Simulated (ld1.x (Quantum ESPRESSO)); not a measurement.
# A TM potential for europium, from input to tests

Task: generate the file, and judge it by its errors in other configurations, its logarithmic derivatives, its ghosts and its cutoff.

The numbers are computed with ld1.x (Quantum ESPRESSO) 7.5 (PBE, scalar-relativistic, spin-unpolarised reference atom).

## 1. The design

The settings as typed:

```json
{
 "element": "europium (Eu, Z = 63)",
 "type": "norm-conserving Troullier–Martins (Kleinman–Bylander form)",
 "frozen core": "[Kr] 4d10",
 "valence charge": "17",
 "reference configuration": "4f7 5s2 5p6 5d0 6s0 6p0 (charge +2)",
 "partial waves": "5s (bound): rc 2.15 bohr; 5p (bound): rc 2.55 bohr; 5d (bound, empty): rc 3.30 bohr; 4f (bound): rc 1.30 bohr",
 "local potential": "all-electron potential smoothed inside 1.00 bohr (lloc = -1)",
 "core correction": "a·sin(br)/r model core, default radius (core density twice the valence density)"
}
```

The outer shells as boxes (Hund's rule for the drawing; the calculation is spin-unpolarised):

```
[Kr] core
4d [↑↓][↑↓][↑↓][↑↓][↑↓]
4f [↑ ][↑ ][↑ ][↑ ][↑ ][↑ ][↑ ]
5s [↑↓]
5p [↑↓][↑↓][↑↓]
5d [  ][  ][  ][  ][  ]
6s [  ]
6p [  ][  ][  ]
```

The nodes and maxima of the atom's own shells, from an earlier all-electron run, set the scale for the radii.

All-electron outer shells of the reference configuration (PBE, scalar-relativistic, ld1.x):

```tsv
shell	level (eV)	outermost node (bohr)	outermost maximum (bohr)
4p	-271.72	0.30	0.55
4d	-148.25	0.27	0.57
5s	-58.23	0.67	1.23
5p	-37.27	0.72	1.41
4f	-16.15	–	0.60
6s	-13.97	1.64	3.18
5d	-13.62	0.81	2.00
6p	-9.89	1.95	3.88
```

## 2. The generation run

Eu.in reads:

```
 &input
   title='Eu', zed=63., rel=1, dft='PBE', iswitch=3,
   config='[Xe] 4f7 5d0 6s0 6p0',
   nld=4, rlderiv=3.60, eminld=-6.0, emaxld=5.0, deld=0.02
 /
 &inputp
   pseudotype=2, tm=.true., lloc=-1, rcloc=1.00,
   nlcc=.true.,
   file_pseudopw='Eu.UPF', file_wfcaegen='ae.wfc', file_wfcncgen='nc.wfc', file_beta='beta', file_chi='chi'
 /
4
5S  1  0   2.00   0.00  2.15  2.15  0.0
5P  2  1   6.00   0.00  2.55  2.55  0.0
5D  3  2   0.00   0.00  3.30  3.30  0.0
4F  4  3   7.00   0.00  1.30  1.30  0.0
 &test
   configts(1)='4f7 5s2 5p6 5d0 6s0 6p0'
 /
```

On the command line:

```
ld1.x < Eu.in > Eu.out
```

The output, Eu.out (without the banner and most projector matrices):

```text
     Program LD1 v.7.5
     --------------------------- All-electron run ----------------------------

     Eu
     scalar relativistic calculation

     atomic number is 63.00
     dft =PBE   lsd =0 sic =0 latt =0  beta=0.20 tr2=1.0E-14
     Exchange-correlation= PBE
                           (   1   4   3   4   0   0   0)
     mesh =1261 r(mesh) = 100.16965 a.u. xmin = -7.00 dx = 0.01250
     1 Ry =  13.60569312 eV, c = 137.03599908

     n l     nl                  e(Ry)          e(Ha)          e(eV)
     1 0     1S 1( 2.00)     -3556.2312     -1778.1156    -48384.9900
     2 0     2S 1( 2.00)      -584.8002      -292.4001     -7956.6123
     2 1     2P 1( 6.00)      -521.1085      -260.5543     -7090.0429
     3 0     3S 1( 2.00)      -129.4521       -64.7260     -1761.2855
     3 1     3P 1( 6.00)      -109.6341       -54.8171     -1491.6479
     4 0     4S 1( 2.00)       -26.4882       -13.2441      -360.3907
     4 1     4P 1( 6.00)       -19.9714        -9.9857      -271.7244
     3 2     3D 1(10.00)       -83.1548       -41.5774     -1131.3786
     5 0     5S 1( 2.00)        -4.2801        -2.1401       -58.2337
     5 1     5P 1( 6.00)        -2.7391        -1.3695       -37.2667
     4 2     4D 1(10.00)       -10.8960        -5.4480      -148.2482
     4 3     4F 1( 7.00)        -1.1869        -0.5935       -16.1487
     5 2     5D 1( 0.00)        -1.0012        -0.5006       -13.6214
     6 0     6S 1( 0.00)        -1.0265        -0.5132       -13.9657
     6 1     6P 1( 0.00)        -0.7271        -0.3636        -9.8930

     final scf error:  2.2E-15 reached in  30 iterations

     Etot =  -21686.866256 Ry,  -10843.433128 Ha, -295064.847080 eV

     Ekin =   23235.832251 Ry,   11617.916125 Ha,  316139.603060 eV
     Encl =  -52802.471016 Ry,  -26401.235508 Ha, -718414.216775 eV
     Eh   =    8363.211881 Ry,    4181.605940 Ha,  113787.294371 eV
     Exc  =    -483.439372 Ry,    -241.719686 Ha,   -6577.527737 eV

     normalization and overlap integrals

     s(1S/1S) =  1.000000  <r> =   0.0223  <r2> =    0.0007  r(max) =   0.0142
     s(2S/2S) =  1.000000  <r> =   0.0951  <r2> =    0.0107  r(max) =   0.0806
     s(2P/2P) =  1.000000  <r> =   0.0839  <r2> =    0.0086  r(max) =   0.0652
     s(3S/3S) =  1.000000  <r> =   0.2495  <r2> =    0.0711  r(max) =   0.2275
     s(3P/3P) =  1.000000  <r> =   0.2480  <r2> =    0.0713  r(max) =   0.2247
     s(4S/4S) =  1.000000  <r> =   0.5661  <r2> =    0.3616  r(max) =   0.5256
     s(4P/4P) =  1.000000  <r> =   0.5995  <r2> =    0.4087  r(max) =   0.5526
     s(3D/3D) =  1.000000  <r> =   0.2259  <r2> =    0.0600  r(max) =   0.1839
     s(5S/5S) =  1.000000  <r> =   1.3790  <r2> =    2.1392  r(max) =   1.2298
     s(5P/5P) =  1.000000  <r> =   1.6167  <r2> =    2.9656  r(max) =   1.4111
     s(4D/4D) =  1.000000  <r> =   0.6543  <r2> =    0.4970  r(max) =   0.5737
     s(4F/4F) =  1.000000  <r> =   0.9559  <r2> =    1.2388  r(max) =   0.5956
     s(5D/5D) =  1.000000  <r> =   2.5231  <r2> =    7.4329  r(max) =   2.0024
     s(6S/6S) =  1.000000  <r> =   3.5125  <r2> =   13.7671  r(max) =   3.1799
     s(6P/6P) =  1.000000  <r> =   4.2821  <r2> =   20.5142  r(max) =   3.8840

     ------------------------ End of All-electron run ------------------------

     --------------------- Generating NC pseudopotential ---------------------

      Generating local potential from pseudized AE potential:
      Matching radius rcloc =   1.0000

      Local pseudo, rcloc= 1.007 Estimated cut-off energy=    24.12 Ry

      Computing core charge for nlcc:

       r > 0.87 : true rho core
       r < 0.87 : rho core = a sin(br)/r    a=  34.85  b=   3.07

      Integrated core pseudo-charge :  13.00

      Wfc   5S  rcut= 2.132  Using Troullier-Martins method

      Wfc   5P  rcut= 2.539  Using Troullier-Martins method

      Wfc   5D  rcut= 3.260  Using Troullier-Martins method

      Wfc   4F  rcut= 1.293  Using Troullier-Martins method

     ------------------- End of pseudopotential generation -------------------

     [... the all-electron block is printed once more ...]


     Computing logarithmic derivative in   3.58097

       Warning: n=2, l=0 expected 1 nodes, found 2
       Setting wfc to zero for this iteration
       (This warning will only be printed once per wavefunction)

       Warning: n=3, l=1 expected 1 nodes, found 2
       Setting wfc to zero for this iteration
       (This warning will only be printed once per wavefunction)

     Computing logarithmic derivative in   3.58097
     Computing the partial wave expansion
     R is outside the sphere for l=    0 j= 0.00
     R is outside the sphere for l=    1 j= 0.00
     R is outside the sphere for l=    2 j= 0.00
     R is outside the sphere for l=    3 j= 0.00

     ---------------------- Testing the pseudopotential ----------------------

     Eu
     scalar relativistic calculation

     atomic number is 63.00   valence charge is 17.00
     dft =PBE   lsd =0 sic =0 latt =0  beta=0.20 tr2=1.0E-14
     mesh =1261 r(mesh) = 100.16965 xmin = -7.00 dx = 0.01250

     n l     nl             e AE (Ry)        e PS (Ry)    De AE-PS (Ry)
     4 3     4F   1( 7.00)       -1.18690       -1.18689       -0.00001
     1 0     5S   1( 2.00)       -4.28010       -4.28010       -0.00000
     2 1     5P   1( 6.00)       -2.73905       -2.73905        0.00000
     3 2     5D   1( 0.00)       -1.00115       -1.00115        0.00000
     2 0     6S   1( 0.00)       -1.02646       -1.02646        0.00000
     3 1     6P   1( 0.00)       -0.72712       -0.72712        0.00000

     eps = 3.3E-15  iter =  7

     Etot =  -21686.866256 Ry,  -10843.433128 Ha, -295064.847080 eV
     Etotps =  -221.120898 Ry,    -110.560449 Ha,   -3008.503086 eV

     Ekin =     200.308318 Ry,     100.154159 Ha,    2725.333508 eV
     Encl =    -502.127147 Ry,    -251.063573 Ha,   -6831.787867 eV
     Ehrt =     160.361530 Ry,      80.180765 Ha,    2181.829768 eV
     Ecxc =     -60.046301 Ry,     -30.023151 Ha,    -816.971550 eV
     (Ecc =     -31.127620 Ry,     -15.563810 Ha,    -423.512844 eV)
     Epseu=     -19.617299 Ry,      -9.808649 Ha,    -266.906945 eV

     ---------------------- End of pseudopotential test ----------------------
```

Wall time 2.6 s (1 thread, shared host). This counts the later configuration tests of the new file too.

All-electron and pseudo partial waves u(r) = r·R(r), from the program's wave files:

```csv
r (bohr),5p AE,5p PS
0.165,0.2965,0.0300
0.330,-0.1888,0.1157
0.495,-0.4544,0.2450
0.660,-0.1552,0.3994
0.825,0.2754,0.5571
0.990,0.6142,0.6962
1.155,0.8159,0.7993
1.320,0.9004,0.8556
1.485,0.9022,0.8636
1.650,0.8523,0.8292
1.815,0.7743,0.7640
1.980,0.6844,0.6811
2.145,0.5929,0.5922
2.310,0.5059,0.5058
2.475,0.4266,0.4266
2.640,0.3565,0.3565
2.805,0.2958,0.2958
2.970,0.2439,0.2439
3.135,0.2001,0.2001
3.300,0.1634,0.1634
3.465,0.1329,0.1329
3.630,0.1076,0.1076
3.795,0.0869,0.0869
3.960,0.0699,0.0699
4.125,0.0561,0.0561
4.290,0.0449,0.0449
```

## 3. Testing the new file in other configurations

Eu.test.in reads:

```
 &input
   title='Eu', zed=63., rel=1, dft='PBE', iswitch=2,
   config='[Xe] 4f7 5d0 6s0 6p0'
 /
 &test
   file_pseudo='Eu.UPF', nconf=8,
   configts(1)='4f7 5s2 5p6 5d0 6s0 6p0',
   configts(2)='4f7 5s2 5p6 5d0 6s2 6p0',
   configts(3)='4f7 5s2 5p6 5d0 6s1 6p0',
   configts(4)='4f6 5s2 5p6 5d0 6s0 6p0',
   configts(5)='4f7 5s2 5p6 5d0 6s1 6p1',
   configts(6)='4f7 5s2 5p6 5d0 6s0 6p2',
   configts(7)='4f7 5s2 5p5 5d0 6s2 6p0',
   configts(8)='4f6 5s2 5p6 5d1 6s2 6p0'
 /
```

On the command line:

```
ld1.x < Eu.test.in > Eu.test.out
```

Eu.test.out, the pseudopotential blocks, each with the warnings that came before it:

```text
     Warning: n=2, l=0 expected 1 nodes, found 2
     Warning: n=3, l=1 expected 1 nodes, found 2
     ---------------------- Testing the pseudopotential ----------------------

     Eu
     scalar relativistic calculation

     atomic number is 63.00   valence charge is 17.00
     dft =PBE   lsd =0 sic =0 latt =0  beta=0.20 tr2=1.0E-14
     mesh =1261 r(mesh) = 100.16965 xmin = -7.00 dx = 0.01250

     n l     nl             e AE (Ry)        e PS (Ry)    De AE-PS (Ry)
     4 3     4F   1( 7.00)       -1.18690       -1.18689       -0.00001
     1 0     5S   1( 2.00)       -4.28010       -4.28010       -0.00000
     2 1     5P   1( 6.00)       -2.73905       -2.73905        0.00000
     3 2     5D   1( 0.00)       -1.00115       -1.00115        0.00000
     2 0     6S   1( 0.00)       -1.02646       -1.02646        0.00000
     3 1     6P   1( 0.00)       -0.72712       -0.72712        0.00000

     eps = 2.6E-15  iter =  9

     Etot =  -21686.866256 Ry,  -10843.433128 Ha, -295064.847080 eV
     Etotps =  -221.120896 Ry,    -110.560448 Ha,   -3008.503059 eV

     Ekin =     200.308323 Ry,     100.154161 Ha,    2725.333569 eV
     Encl =    -502.127148 Ry,    -251.063574 Ha,   -6831.787891 eV
     Ehrt =     160.361531 Ry,      80.180765 Ha,    2181.829775 eV
     Ecxc =     -60.046302 Ry,     -30.023151 Ha,    -816.971552 eV
     (Ecc =     -31.127620 Ry,     -15.563810 Ha,    -423.512844 eV)
     Epseu=     -19.617300 Ry,      -9.808650 Ha,    -266.906961 eV

     ---------------------- End of pseudopotential test ----------------------

     BEWARE! Errors in PS-KS equations
     Warning: n=1, l=0 expected 0 nodes, found 1
     Warning: n=2, l=1 expected 0 nodes, found 1
     Warning: n=3, l=2 expected 0 nodes, found 1
     ---------------------- Testing the pseudopotential ----------------------

     Eu
     [...]
     n l     nl             e AE (Ry)        e PS (Ry)    De AE-PS (Ry)
     4 3     4F   1( 7.00)       -0.19965       -1.18689        0.98724  !
     1 0     5S   1( 2.00)       -3.28277       -4.28010        0.99733  !
     2 1     5P   1( 6.00)       -1.74730       -2.73905        0.99176  !
     3 2     5D   1( 0.00)       -0.11443       -0.11443        0.00000
     2 0     6S   1( 2.00)       -0.26626       -0.26626        0.00000
     3 1     6P   1( 0.00)       -0.08792       -0.08792        0.00000

     eps = 7.1E-15  iter = 45

     Etot =  -21688.134426 Ry,  -10844.067213 Ha, -295082.101416 eV
     Etotps =  -221.653415 Ry,    -110.826707 Ha,   -3015.748341 eV
     dEtot_ae =      -1.268170 Ry
     dEtot_ps =      -0.532518 Ry,   Delta E=      -0.735652 Ry

     [...]
     ---------------------- End of pseudopotential test ----------------------

     BEWARE! Errors in PS-KS equations
     ---------------------- Testing the pseudopotential ----------------------

     Eu
     [...]
     n l     nl             e AE (Ry)        e PS (Ry)    De AE-PS (Ry)
     4 3     4F   1( 7.00)       -0.65419       -1.18689        0.53270  !
     1 0     5S   1( 2.00)       -3.74202       -4.28010        0.53808  !
     2 1     5P   1( 6.00)       -2.20537       -2.73905        0.53368  !
     3 2     5D   1( 0.00)       -0.52385       -0.52385        0.00000
     2 0     6S   1( 1.00)       -0.62670       -0.62670        0.00000
     3 1     6P   1( 0.00)       -0.39243       -0.39243        0.00000

     eps = 6.7E-15  iter = 14

     Etot =  -21687.692061 Ry,  -10843.846031 Ha, -295076.082731 eV
     Etotps =  -221.747594 Ry,    -110.873797 Ha,   -3017.029717 eV
     dEtot_ae =      -0.825805 Ry
     dEtot_ps =      -0.626698 Ry,   Delta E=      -0.199107 Ry

     [...]
     ---------------------- End of pseudopotential test ----------------------

     ---------------------- Testing the pseudopotential ----------------------

     Eu
     [...]
     n l     nl             e AE (Ry)        e PS (Ry)    De AE-PS (Ry)
     4 3     4F   1( 6.00)       -2.43265       -2.46338        0.03073  !
     1 0     5S   1( 2.00)       -5.35666       -5.38455        0.02789  !
     2 1     5P   1( 6.00)       -3.74331       -3.74916        0.00585  !
     3 2     5D   1( 0.00)       -1.80639       -1.79688       -0.00950  !
     2 0     6S   1( 0.00)       -1.63452       -1.63452        0.00000
     3 1     6P   1( 0.00)       -1.24859       -1.24859        0.00000

     eps = 3.6E-15  iter = 18

     Etot =  -21685.072764 Ry,  -10842.536382 Ha, -295040.445375 eV
     Etotps =  -219.316446 Ry,    -109.658223 Ha,   -2983.952265 eV
     dEtot_ae =       1.793492 Ry
     dEtot_ps =       1.804450 Ry,   Delta E=      -0.010958 Ry

     [...]
     ---------------------- End of pseudopotential test ----------------------

     BEWARE! Errors in PS-KS equations
     ---------------------- Testing the pseudopotential ----------------------

     Eu
     [...]
     n l     nl             e AE (Ry)        e PS (Ry)    De AE-PS (Ry)
     4 3     4F   1( 7.00)       -0.29615       -1.18689        0.89074  !
     1 0     5S   1( 2.00)       -3.38281       -4.28010        0.89729  !
     2 1     5P   1( 6.00)       -1.84625       -2.73905        0.89280  !
     3 2     5D   1( 0.00)       -0.18669       -0.18669        0.00000
     2 0     6S   1( 1.00)       -0.32010       -0.32010        0.00000
     3 1     6P   1( 1.00)       -0.13127       -0.13127        0.00000

     eps = 7.8E-15  iter = 32

     Etot =  -21687.950856 Ry,  -10843.975428 Ha, -295079.603810 eV
     Etotps =  -221.572274 Ry,    -110.786137 Ha,   -3014.644358 eV
     dEtot_ae =      -1.084600 Ry
     dEtot_ps =      -0.451377 Ry,   Delta E=      -0.633222 Ry

     [...]
     ---------------------- End of pseudopotential test ----------------------

     BEWARE! Errors in PS-KS equations
     ---------------------- Testing the pseudopotential ----------------------

     Eu
     [...]
     n l     nl             e AE (Ry)        e PS (Ry)    De AE-PS (Ry)
     4 3     4F   1( 7.00)       -0.38468       -1.18689        0.80221  !
     1 0     5S   1( 2.00)       -3.47462       -4.28010        0.80548  !
     2 1     5P   1( 6.00)       -1.93649       -2.73905        0.80256  !
     3 2     5D   1( 0.00)       -0.25182       -0.25182        0.00000
     2 0     6S   1( 0.00)       -0.36517       -0.36517        0.00000
     3 1     6P   1( 2.00)       -0.16672       -0.16672        0.00000

     eps = 4.3E-15  iter = 22

     Etot =  -21687.757352 Ry,  -10843.878676 Ha, -295076.971059 eV
     Etotps =  -221.454336 Ry,    -110.727168 Ha,   -3013.039742 eV
     dEtot_ae =      -0.891096 Ry
     dEtot_ps =      -0.333440 Ry,   Delta E=      -0.557656 Ry

     [...]
     ---------------------- End of pseudopotential test ----------------------

     BEWARE! Errors in PS-KS equations
     ---------------------- Testing the pseudopotential ----------------------

     Eu
     [...]
     n l     nl             e AE (Ry)        e PS (Ry)    De AE-PS (Ry)
     4 3     4F   1( 7.00)       -1.00490       -2.17452        1.16962  !
     1 0     5S   1( 2.00)       -4.08041       -5.24752        1.16712  !
     2 1     5P   1( 5.00)       -2.51012       -3.66676        1.15664  !
     3 2     5D   1( 0.00)       -0.71453       -0.71453        0.00000
     2 0     6S   1( 2.00)       -0.73716       -0.73716        0.00000
     3 1     6P   1( 0.00)       -0.46400       -0.46400        0.00000

     eps = 4.4E-15  iter = 32

     Etot =  -21686.017989 Ry,  -10843.008994 Ha, -295053.305816 eV
     Etotps =  -219.397567 Ry,    -109.698784 Ha,   -2985.055973 eV
     dEtot_ae =       0.848267 Ry
     dEtot_ps =       1.723329 Ry,   Delta E=      -0.875062 Ry

     [...]
     ---------------------- End of pseudopotential test ----------------------

     BEWARE! Errors in PS-KS equations
     ---------------------- Testing the pseudopotential ----------------------

     Eu
     [...]
     n l     nl             e AE (Ry)        e PS (Ry)    De AE-PS (Ry)
     4 3     4F   1( 6.00)       -0.61469       -0.44080       -0.17389  !
     1 0     5S   1( 2.00)       -3.54433       -3.35065       -0.19368  !
     2 1     5P   1( 6.00)       -1.95760       -1.73789       -0.21971  !
     3 2     5D   1( 1.00)       -0.19396       -0.07536       -0.11860  !
     2 0     6S   1( 2.00)       -0.29836       -0.29836        0.00000
     3 1     6P   1( 0.00)       -0.09807       -0.09807        0.00000

     eps = 2.9E-16  iter = 19

     Etot =  -21687.884905 Ry,  -10843.942453 Ha, -295078.706505 eV
     Etotps =   -51.573108 Ry,     -25.786554 Ha,    -701.687875 eV
     dEtot_ae =      -1.018649 Ry
     dEtot_ps =     169.547789 Ry,   Delta E=    -170.566438 Ry

     [...]
     ---------------------- End of pseudopotential test ----------------------
```

6 tests gave no usable energy difference (4f7 5s2 5p6 5d0 6s2 6p0; 4f7 5s2 5p6 5d0 6s1 6p0; 4f7 5s2 5p6 5d0 6s1 6p1; 4f7 5s2 5p6 5d0 6s0 6p2; others).

The tests as a table, with energies relative to 4f7 5s2 5p6 5d0 6s0 6p0.

```tsv
valence configuration	charge	ΔE all-electron (eV)	error AE − PS (meV)
4f6 5s2 5p6 5d0 6s0 6p0	+3	24.402	-149
```

## 4. Logarithmic derivatives

Taken from the files of the generation run. The phase is arctan(r·u′/u) with u = r·R, unwrapped, with energies in Ry. A pole is an energy at which the radial function vanishes at the test radius. The pseudo phase is shifted by a multiple of π to meet the all-electron one at the reference energy. Levels narrower than the energy grid can be missing from the poles. The last column is the largest difference on the grid between −1 and +1 Ry.

```tsv
channel	radius (bohr)	reference (Ry)	poles AE	poles PS	window around the reference with phases within 0.05 rad (Ry)	largest difference near zero (rad)
s	3.58	-4.28	-4.27, 0.12	-4.27, -0.06, 3.78	below -1.4	0.087
p	3.58	-2.74	-2.70, 1.04	-5.19, -2.70, 1.03	-5.2 to 2.9	0.003
d	3.58	-1.00	-0.70, 2.75	-0.70, 2.48, 4.47	below 0.6	0.084
f	3.58	-1.19	-1.17, 1.40	-1.17, 1.42	below 2.7	0.014
```

Phases (rad) along the scan:

```csv
E (Ry),s AE,s PS,f AE,f PS
-6.00,1.439,1.439,1.453,1.453
-5.48,1.430,1.430,1.447,1.447
-4.96,1.419,1.419,1.440,1.440
-4.44,1.395,1.395,1.432,1.432
-3.92,-1.742,-1.742,1.423,1.423
-3.40,-1.768,-1.768,1.410,1.410
-2.88,-1.803,-1.803,1.395,1.395
-2.36,-1.862,-1.863,1.373,1.373
-1.84,-1.994,-2.001,1.340,1.340
-1.32,-2.562,-2.659,1.255,1.255
-0.80,-4.263,-4.350,-1.912,-1.912
-0.28,-4.615,-4.655,-2.175,-2.174
0.24,-4.733,-4.773,-3.583,-3.569
0.76,-4.813,-4.876,-4.492,-4.487
1.28,-4.905,-5.071,-4.686,-4.682
1.80,-5.093,-6.271,-4.794,-4.788
2.32,-6.006,-7.541,-4.923,-4.910
2.84,-7.409,-7.733,-5.336,-5.249
3.36,-7.662,-7.811,-7.266,-7.127
3.88,-7.753,-7.864,-7.663,-7.637
4.40,-7.803,-7.912,-7.770,-7.756
4.92,-7.838,-7.977,-7.826,-7.815
```

## 5. Cutoff and ghost test in a Bessel basis

This step uses the generator's waves and projectors in a separate script. Basis: spherical Bessel functions vanishing at 20 bohr, q² up to the cutoff; potential fixed at the reference.

All-electron valence levels (Ry): 5s -4.2801, 6s -1.0265, 5p -2.7391, 6p -0.7271, 5d -1.0011, 4f -1.1869. The lowest levels of each channel (Ry) by cutoff; the last column sums, over occupied levels, occupation times the distance from the level at 400 Ry. A positive value at high cutoff is not a bound level.

```csv
cutoff (Ry),s #1,s #2,s #3,p #1,p #2,p #3,d #1,f #1,Σ f·Δε (mRy)
8,-4.2572,-1.1582,-0.4784,-2.6785,-0.7136,-0.3270,-0.9583,-0.2990,6623.8
25,-7.3521,-4.2728,-1.0230,-2.7390,-0.7432,-0.3383,-1.0011,-0.3051,6187.3
50,-16.5474,-4.2800,-1.0440,-2.7391,-2.2473,-0.7117,-1.0011,-0.3097,6140.7
100,-18.9744,-4.2801,-1.0530,-4.9977,-2.7391,-0.7263,-1.0011,-0.4728,4998.4
180,-19.1156,-4.2801,-1.0540,-5.1927,-2.7391,-0.7268,-1.0011,-1.1702,116.6
230,-19.1166,-4.2801,-1.0540,-5.1946,-2.7391,-0.7268,-1.0011,-1.1864,3.3
400,-19.1167,-4.2801,-1.0540,-5.1947,-2.7391,-0.7268,-1.0011,-1.1869,0.0
```

The sum stays within 10 mRy from 230 Ry and within 1 mRy only somewhere over 300 Ry. The sum leaves out empty levels, which can need more. Ghost test: ghost states, bound below the all-electron valence or empty levels of the same l: s at -260.1 eV, p at -70.7 eV.

## 6. Summary of results

| quantity | value |
| --- | --- |
| cutoffs for 10 and 1 mRy, occupied levels | 230 Ry and over 300 Ry |
| bound ghosts | s at -260.10 eV, p at -70.68 eV |
| largest test error (AE − PS) | -149 meV, for 4f6 5s2 5p6 5d0 6s0 6p0 (6 tests unsolved) |
| largest phase difference near zero energy, channels read | 0.087 rad |

In words: A bound ghost (s, p) makes it unfit for use: electrons can fall into a state that the atom doesn't have. The worst unpolarised test, 4f6 5s2 5p6 5d0 6s0 6p0, is off by 149 meV on 24.4 eV; by total energies transferability rates as poor. Of the tests 6 gave no usable energy difference, which is a warning in itself. The potential is very hard: the looser tolerance needs 230 Ry. The tighter tolerance needs over 300 Ry, and converged work needs a cutoff nearer that. The slowest occupied level is 4f: taken alone it needs 230 Ry to come within 1 mRy, against 40 Ry for 5s. Of the channels read, s scatters worst near zero energy, by up to 0.09 rad. The pseudo curves have a pole with no partner nearby in the atom's: p at -5.19 Ry. All of this concerns the isolated atom, not yet a solid.
